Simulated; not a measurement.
**PbO: a point defect seen from the nuclei (Au on a Pb site)**

Program: an electronic-structure code. Level of theory: DFT, PBE, plane-wave PAW, default files, scalar-relativistic, as far as a step names no other. These are calculated values, not measurements.

## (1) The starting structure

The structure is monoclinic, space group Cm (No. 8). The conventional cell has a = 16.109 Å, b = 9.506 Å, c = 10.981 Å, α = 90.00°, β = 132.97°, γ = 90.00°. Au (site symmetry m) is surrounded by 4 O at 2.22 to 2.48 Å. Pb (site symmetry m) has 4 O at 2.22 to 2.48 Å as nearest neighbours. Around Pb (site symmetry 1) lie 4 O at 2.22 to 2.48 Å.

Structure file:

```
Au Pb O
1.0
    -5.89310    5.49040    4.75280
     5.89310   -5.49040    4.75280
     5.89310    5.49040   -4.75280
Au Pb O
1 15 16
Direct
  0.61920 0.23985 0.60905
  0.11920 0.73985 0.60905
  0.11920 0.23985 0.10905
  0.61920 0.73985 0.10905
  0.38080 0.76015 0.39095
  0.88080 0.26015 0.39095
  0.88080 0.76015 0.89095
  0.38080 0.26015 0.89095
  0.63080 0.48985 0.37065
  0.13080 0.98985 0.37065
  0.13080 0.48985 0.87065
  0.63080 0.98985 0.87065
  0.36920 0.51015 0.62935
  0.86920 0.01015 0.62935
  0.86920 0.51015 0.12935
  0.36920 0.01015 0.12935
  0.17085 0.55765 0.47850
  0.67085 0.05765 0.47850
  0.67085 0.55765 0.97850
  0.17085 0.05765 0.97850
  0.82915 0.44235 0.52150
  0.32915 0.94235 0.52150
  0.32915 0.44235 0.02150
  0.82915 0.94235 0.02150
  0.57915 0.80765 0.63680
  0.07915 0.30765 0.63680
  0.07915 0.80765 0.13680
  0.57915 0.30765 0.13680
  0.42085 0.19235 0.36320
  0.92085 0.69235 0.36320
  0.92085 0.19235 0.86320
  0.42085 0.69235 0.86320
```

Atom 1 is the impurity.

## (2) Single point at the given positions

File input.yaml:

```yaml
crystal:
  lattice:
    - [-5.8931, 5.4904, 4.7528]
    - [5.8931, -5.4904, 4.7528]
    - [5.8931, 5.4904, -4.7528]
  atoms:
    - { symbol: Au, position: [0.6192, 0.23985, 0.60905] }
    - { symbol: Pb, position: [0.1192, 0.73985, 0.60905] }
    - { symbol: Pb, position: [0.1192, 0.23985, 0.10905] }
    - { symbol: Pb, position: [0.6192, 0.73985, 0.10905] }
    - { symbol: Pb, position: [0.3808, 0.76015, 0.39095] }
    - { symbol: Pb, position: [0.8808, 0.26015, 0.39095] }
    - { symbol: Pb, position: [0.8808, 0.76015, 0.89095] }
    - { symbol: Pb, position: [0.3808, 0.26015, 0.89095] }
    - { symbol: Pb, position: [0.6308, 0.48985, 0.37065] }
    - { symbol: Pb, position: [0.1308, 0.98985, 0.37065] }
    - { symbol: Pb, position: [0.1308, 0.48985, 0.87065] }
    - { symbol: Pb, position: [0.6308, 0.98985, 0.87065] }
    - { symbol: Pb, position: [0.3692, 0.51015, 0.62935] }
    - { symbol: Pb, position: [0.8692, 0.01015, 0.62935] }
    - { symbol: Pb, position: [0.8692, 0.51015, 0.12935] }
    - { symbol: Pb, position: [0.3692, 0.01015, 0.12935] }
    - { symbol: O, position: [0.17085, 0.55765, 0.4785] }
    - { symbol: O, position: [0.67085, 0.05765, 0.4785] }
    - { symbol: O, position: [0.67085, 0.55765, 0.9785] }
    - { symbol: O, position: [0.17085, 0.05765, 0.9785] }
    - { symbol: O, position: [0.82915, 0.44235, 0.5215] }
    - { symbol: O, position: [0.32915, 0.94235, 0.5215] }
    - { symbol: O, position: [0.32915, 0.44235, 0.0215] }
    - { symbol: O, position: [0.82915, 0.94235, 0.0215] }
    - { symbol: O, position: [0.57915, 0.80765, 0.6368] }
    - { symbol: O, position: [0.07915, 0.30765, 0.6368] }
    - { symbol: O, position: [0.07915, 0.80765, 0.1368] }
    - { symbol: O, position: [0.57915, 0.30765, 0.1368] }
    - { symbol: O, position: [0.42085, 0.19235, 0.3632] }
    - { symbol: O, position: [0.92085, 0.69235, 0.3632] }
    - { symbol: O, position: [0.92085, 0.19235, 0.8632] }
    - { symbol: O, position: [0.42085, 0.69235, 0.8632] }
total_charge: 1
kpoints:
  mp_grid: { grid: [3, 3, 3] }
scf:
  occupations: { method: fermi_dirac, width: 0.01 }
hamiltonian:
  xc: pbe
  pseudopotentials: { kind: paw }
output:
  forces: true
  stress: true
  populations: true
  efg:
    quadrupole_moments_barn: { Au: 0.547, O: -0.02558 }
    contact_densities: true
  write_density: true
  write_potential: true
  elf: true
  volumetric_format: npy
```

Run with:

```bash
dft run input.yaml --threads 4 --pin off --max-ram 8192MiB --backend cpu --events-out ev --progress --plain --runs-dir out
```

**Question.** How long does this run take on 4 threads of an x86-64 CPU, shared host, and how much memory does it need?

About 60 s, with a peak of 2.9 GiB.
